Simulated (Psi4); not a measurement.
**BSiN2H5 (SMILES N[SiH]1BN1) at CAM-B3LYP/cc-pVDZ**

Aim: the vertical ionisation energy of BSiN2H5 at CAM-B3LYP/cc-pVDZ, from 2 runs. 

The results are computed with Psi4 1.11.

## Step 1: Starting point

The species is BSiN2H5 (9 atoms), meant as a singlet with charge 0. SMILES: `N[SiH]1BN1`. The coordinates come from a PBE0-D4/def2-TZVP relaxation. This is one conformer, not always the lowest.

Bond lengths: N1–Si2 1.702 Å, Si2–B3 1.914 Å, Si2–N4 1.755 Å, B3–N4 1.389 Å, N1–H5 1.006 Å, N1–H6 1.005 Å, Si2–H7 1.482 Å, B3–H8 1.190 Å, N4–H9 1.011 Å. Some angles: N1–Si2–B3 127.2°, N1–Si2–N4 121.8°, B3–Si2–N4 44.2°, Si2–B3–N4 61.8°, Si2–N4–B3 74.0°, N1–Si2–H7 105.5°, B3–Si2–H7 127.1°, N4–Si2–H7 113.4°, Si2–N1–H5 122.6°, Si2–N1–H6 123.2°.

## Step 2: A single-point energy at CAM-B3LYP/cc-pVDZ

job.json reads:

```json
{
  "schema_name": "qcschema_input",
  "schema_version": 1,
  "molecule": {
    "schema_name": "qcschema_molecule",
    "schema_version": 2,
    "symbols": ["N", "Si", "B", "N", "H", "H", "H", "H", "H"],
    "geometry": [-1.20526732, 3.00107406, 0.41233824, 0.48925009, 0.33164693, 1.00249971, -0.44200694, -3.07231673, 0.20824782, 1.22926684, -1.8360579, -1.39537377, -0.41819639, 4.73055141, 0.40232269, -2.95137426, 2.98066502, -0.33504844, 2.72347329, 1.17333095, 2.46647054, -1.40085398, -5.10679588, 0.21618467, 2.14294943, -2.28959217, -3.01014474],
    "molecular_charge": 0,
    "molecular_multiplicity": 1,
    "fix_symmetry": "c1"
  },
  "driver": "energy",
  "model": {
    "method": "cam-b3lyp",
    "basis": "cc-pVDZ"
  },
  "keywords": {
    "puream": true,
    "e_convergence": 1e-09,
    "d_convergence": 1e-08,
    "scf_type": "pk",
    "dft_radial_points": 99,
    "dft_spherical_points": 590,
    "scf_properties": ["MAYER_INDICES", "QUADRUPOLE", "LOWDIN_CHARGES"]
  }
}
```

Started as:

```sh
psi4 --qcschema job.json -n 1 --memory 2200MB
```

stdout:

```text
[...]
  Running in c1 symmetry.
[...]
  Nuclear repulsion =  149.962674471596983
[...]
  Multiplicity = 1
[...]
  Nalpha       = 19
  Nbeta        = 19
[...]
    Number of basis functions: 85
[...]
   @RKS iter   1:  -426.48011157363339   -2.55862e-01   1.01130e-02 DIIS/ADIIS
[...]
   @RKS iter  12:  -426.80836684619425   -4.54747e-12   4.45904e-09 DIIS
[...]
    Orbital Energies [Eh]
    ---------------------
    Doubly Occupied:
       1A    -66.219421     2A    -14.387408     3A    -14.377466
       4A     -6.819374     5A     -5.363320     6A     -3.724182
       7A     -3.722130     8A     -3.720455     9A     -0.942895
      10A     -0.918720    11A     -0.645595    12A     -0.568506
      13A     -0.551850    14A     -0.495540    15A     -0.444783
      16A     -0.402693    17A     -0.356843    18A     -0.336355
      19A     -0.282976
[...]
  @RKS Final Energy:  -426.80836684619425
   => Energetics <=
    Nuclear Repulsion Energy =            149.9626744715969835
    One-Electron Energy =                -884.2107329686557478
    Two-Electron Energy =                 337.6775446472116187
    DFT Exchange-Correlation Energy =     -30.2378529963470832
    Empirical Dispersion Energy =           0.0000000000000000
    VV10 Nonlocal Energy =                  0.0000000000000000
    Total Energy =                       -426.8083668461942466
[...]
 Multipole Moments:
 ------------------------------------------------------------------------------------
     Multipole            Electronic (a.u.)      Nuclear  (a.u.)        Total (a.u.)
 ------------------------------------------------------------------------------------
 L = 1.  Multiply by 2.5417464519 to convert [e a0] to [Debye]
 Dipole X            :          0.0369797            0.0213621            0.0583418
 Dipole Y            :         -1.8761432            2.4761916            0.6000484
 Dipole Z            :          0.0702620           -0.6704448           -0.6001827
 Magnitude           :                                                    0.8506945
 L = 2.  Multiply by 1.3450342976 to convert [e a0^2] to [Debye ang]
 Quadrupole XX       :        -69.9844867           47.2990398          -22.6854469
 Quadrupole XY       :         35.6107598          -37.2494542           -1.6386944
[...]
```

The result, in JSON:

```text
{
 "driver": "energy",
 "model": {
  "method": "cam-b3lyp",
  "basis": "cc-pVDZ"
 },
 "success": true,
 "return_result": -426.80836684619425,
 "properties": {
  "calcinfo_nbasis": 85,
  "calcinfo_nmo": 85,
  "calcinfo_nalpha": 19,
  "calcinfo_nbeta": 19,
  "calcinfo_natom": 9,
  "nuclear_repulsion_energy": 149.96267447159698,
  "return_energy": -426.80836684619425,
  "scf_one_electron_energy": -884.2107329686557,
  "scf_two_electron_energy": 337.6775446472116,
  "scf_xc_energy": -30.237852996347083,
  "scf_dipole_moment": [0.05834179327024214, 0.6000483847266667, -0.6001827174904892],
  "scf_total_energy": -426.80836684619425,
  "scf_iterations": 12
 }
}
```

It took 34 s on 1 thread of Intel Xeon Platinum 8259CL at 2.50GHz (Skylake/Cascade Lake), shared host; peak memory 1.5 GiB.

## Step 3: The doublet cation, same level

input.in reads:

```
memory 2200 MB

molecule {
  1 2
  N     -0.637800     1.588100     0.218200
  Si     0.258900     0.175500     0.530500
  B     -0.233900    -1.625800     0.110200
  N      0.650500    -0.971600    -0.738400
  H     -0.221300     2.503300     0.212900
  H     -1.561800     1.577300    -0.177300
  H      1.441200     0.620900     1.305200
  H     -0.741300    -2.702400     0.114400
  H      1.134000    -1.211600    -1.592900
  symmetry c1
}

set basis cc-pVDZ
set reference uks
set puream true
set e_convergence 1e-09
set d_convergence 1e-08
set scf_type pk
set dft_radial_points 99
set dft_spherical_points 590
set maxiter 100

E, wfn = energy("cam-b3lyp", return_wfn=True)
oeprop(wfn, "DIPOLE", "WIBERG_LOWDIN_INDICES", "MAYER_INDICES")
```

Started as:

```sh
psi4 input.in input.out -n 1
```

input.out:

```text
[...]
  Running in c1 symmetry.
[...]
  Nuclear repulsion =  149.962674332369971
[...]
  Multiplicity = 2
[...]
  Nalpha       = 19
  Nbeta        = 18
[...]
    Number of basis functions: 85
[...]
   @UKS iter   1:  -426.23867547243196   -1.44263e-02   8.99079e-03 DIIS/ADIIS
[...]
   @UKS iter  18:  -426.48832613656020   -4.54747e-12   4.15599e-09 DIIS
[...]
   @S^2 Observed:                7.610117917E-01
[...]
    Orbital Energies [Eh]
    ---------------------
    Alpha Occupied:
       1A    -66.482401     2A    -14.641947     3A    -14.631944
       4A     -7.090307     5A     -5.626241     6A     -3.986928
       7A     -3.985720     8A     -3.982962     9A     -1.198266
      10A     -1.163750    11A     -0.901767    12A     -0.803607
      13A     -0.787592    14A     -0.738924    15A     -0.680830
      16A     -0.647624    17A     -0.596639    18A     -0.591864
      19A     -0.560057
    Alpha Virtual:
      20A     -0.184318    21A     -0.139904    22A     -0.095332
      23A     -0.079270    24A     -0.038693    25A     -0.026376
[...]
  @UKS Final Energy:  -426.48832613656020
   => Energetics <=
    Nuclear Repulsion Energy =            149.9626743323699714
    One-Electron Energy =                -874.8016967742921679
    Two-Electron Energy =                 328.3843004100414191
    DFT Exchange-Correlation Energy =     -30.0336041046794158
    Empirical Dispersion Energy =           0.0000000000000000
    VV10 Nonlocal Energy =                  0.0000000000000000
    Total Energy =                       -426.4883261365602038
  UHF NO Occupations:
  HONO-2 :   17  A 1.9995737
  HONO-1 :   18  A 1.9954106
[...]
 Multipole Moments:
 ------------------------------------------------------------------------------------
     Multipole            Electronic (a.u.)      Nuclear  (a.u.)        Total (a.u.)
 ------------------------------------------------------------------------------------
 L = 1.  Multiply by 2.5417464519 to convert [e a0] to [Debye]
 Dipole X            :         -0.2141414            0.0213621           -0.1927792
 Dipole Y            :         -2.3149309            2.4761916            0.1612606
 Dipole Z            :          0.2681934           -0.6704448           -0.4022513
 Magnitude           :                                                    0.4743152
[...]
```

Run time: 63 s. Hardware: 1 thread of Intel Xeon Platinum 8259CL at 2.50GHz (Skylake/Cascade Lake), shared host; peak memory 1.5 GiB.

## Step 4: Summary of results

At CAM-B3LYP/cc-pVDZ:

| quantity | value |
| --- | --- |
| singlet BSiN2H5: total energy | -426.80837 Eh |
| singlet BSiN2H5: dipole moment | 2.16 D |
| singlet BSiN2H5: HOMO energy | -7.70 eV |
| singlet BSiN2H5: LUMO energy | 1.39 eV |
| singlet BSiN2H5: HOMO–LUMO gap | 9.09 eV |
| doublet cation: total energy | -426.48833 Eh |
| doublet cation: HOMO energy (highest over α and β) | -14.81 eV |
| doublet cation: LUMO energy (lowest over α and β) | -9.72 eV |
| doublet cation: ⟨S²⟩ | 0.761 |
| vertical ionisation energy (to the doublet cation) | 8.709 eV |

**Reading.** The vertical ionisation energy comes to 8.71 eV (840 kJ/mol). The negative HOMO energy of the first species, 7.70 eV, lies 1.01 eV below that difference.
